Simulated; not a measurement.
# NaVS2: the cost of one run

Program: an electronic-structure code. Level of theory: DFT PBE+U (U_eff = 2 eV on V d, around-mean-field double counting), plane waves, PAW. These are calculated values, not measurements.

1 further run of the same task is left out (it didn't finish).

### 1 The starting structure

The structure is trigonal, space group R3m (No. 160). The conventional cell has a = 3.346 Å, b = 3.346 Å, c = 21.020 Å, α = 90.00°, β = 90.00°, γ = 120.00°. Around Na (site symmetry 3m) lie 6 S at 2.80 to 3.07 Å. V (site symmetry 3m) has 6 S at 2.27 to 2.39 Å as nearest neighbours. S (site symmetry 3m) is surrounded by 3 V at 2.27 Å and 3 Na at 3.07 Å. Around S (site symmetry 3m) lie 3 V at 2.39 Å and 3 Na at 2.80 Å.

Structure file:

```
CELL_PARAMETERS angstrom
1.67300 0.96591 7.00667
-1.67300 0.96591 7.00667
0.00000 -3.86363 14.01334
ATOMIC_POSITIONS crystal
Na 0.83000 0.83000 0.41500
V 0.00000 0.00000 0.00000
S 0.61000 0.61000 0.30500
S 0.40000 0.40000 0.20000
Na 0.83000 0.83000 0.91500
V 0.00000 0.00000 0.50000
S 0.61000 0.61000 0.80500
S 0.40000 0.40000 0.70000
```

Magnetic order typed: antiferromagnetic, doubled cell 0 0 1/2.

### 2 From atoms, symmetry kept, no search

input.yaml reads:

```yaml
crystal:
  lattice:
    - [1.67299999, 0.965907, 7.00667088]
    - [-1.67299999, 0.965907, 7.00667088]
    - [0.0, -3.86362798, 14.01334176]
  atoms:
    - { symbol: Na, position: [0.83, 0.83, 0.415] }
    - { symbol: V, position: [0.0, 0.0, 0.0], spin: 2.0 }
    - { symbol: S, position: [0.61, 0.61, 0.305] }
    - { symbol: S, position: [0.4, 0.4, 0.2] }
    - { symbol: Na, position: [0.83, 0.83, 0.915] }
    - { symbol: V, position: [0.0, 0.0, 0.5], spin: -2.0 }
    - { symbol: S, position: [0.61, 0.61, 0.805] }
    - { symbol: S, position: [0.4, 0.4, 0.7] }
basis:
  ecutwfc: 420
  ecutrho_ratio: 4
kpoints:
  mp_grid: { grid: [7, 7, 4] }
hamiltonian:
  xc: pbe
  hubbard:
    sites: [{ site: 1, l: d, u_eff: 2.0 }, { site: 5, l: d, u_eff: 2.0 }]
    double_counting: amf
scf:
  occupations: { method: gaussian, width: 0.05 }
  lower_state_search: "off"
  max_iter: 150
output:
  forces: true
  stress: true
  eigenvalues: true
  populations: true
  hubbard: { sites: [{ site: 1, l: d }, { site: 5, l: d }] }
magnetization:
  spin_polarized: true
```

On the command line:

```bash
$ dft run input.yaml --threads 4 --pin off --max-ram 6144MiB --backend cpu --events-out ev --progress --plain --runs-dir out
```

What time and memory should one allow on 4 threads of Arm Neoverse V1, shared host?

About 25 s, with a peak of 0.88 GiB.
